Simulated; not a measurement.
# NaCa3: the cost of one run

Program: an electronic-structure code. Level of theory: DFT PBE, scalar-relativistic, plane waves, PAW. These are calculated values, not measurements.

## 1. Starting point

Symmetry: I4/mmm, No. 139, tetragonal system. The conventional cell has a = 5.702 Å, b = 5.702 Å, c = 11.660 Å, α = 90.00°, β = 90.00°, γ = 90.00°. K (site symmetry 4/mmm) is surrounded by 12 Ca at 4.03 to 4.08 Å. Ca (site symmetry -4m2) is surrounded by 8 Ca at 4.03 to 4.08 Å and 4 K at 4.08 Å. Ca (site symmetry 4/mmm) is surrounded by 4 K at 4.03 Å and 8 Ca at 4.08 Å.

Coordinates:

```
K Ca
1.0
    -2.85125    2.85125    5.82998
     2.85125   -2.85125    5.82998
     2.85125    2.85125   -5.82998
K Ca
1 3
Direct
  0.00000 0.00000 0.00000
  0.75000 0.25000 0.50000
  0.25000 0.75000 0.50000
  0.50000 0.50000 0.00000
```

The structure comes from the Materials Project (structure only).

## 2. One element swapped, cell strained: K → Na, probe on a coarse mesh

What differs from the listed cell: Na takes all sites of K, and lengths are scaled by 0.970 as a first guess of the size; strain xx, yy, zz, yz, xz, xy = +0.5, +0.5, -8.5, +0.0, +0.0, +0.0 %.

Input file input.yaml:

```yaml
crystal:
  lattice:
    - [-2.7787018912, 2.7787018912, 5.1728780114]
    - [2.7787018912, -2.7787018912, 5.1728780114]
    - [2.7787018912, 2.7787018912, -5.1728780114]
  atoms:
    - { symbol: Na, position: [0.0, 0.0, 0.0] }
    - { symbol: Ca, position: [0.75, 0.25, 0.5] }
    - { symbol: Ca, position: [0.25, 0.75, 0.5] }
    - { symbol: Ca, position: [0.5, 0.5, 0.0] }
basis:
  ecutwfc: 420
kpoints:
  mp_grid: { grid: [4, 4, 4] }
hamiltonian:
  xc: pbe
scf:
  occupations: { method: gaussian, width: 0.1 }
output:
  forces: true
  stress: true
  eigenvalues: true
```

Run with:

```
$ dft run input.yaml --threads 1 --pin off --max-ram 1331MiB --backend cpu --events-out ev --progress --plain --runs-dir out
```

**Question.** How long does this run take on 1 thread of an Arm CPU, shared host, and how much memory does it need?

About 3.1 s, with a peak of 0.38 GiB.
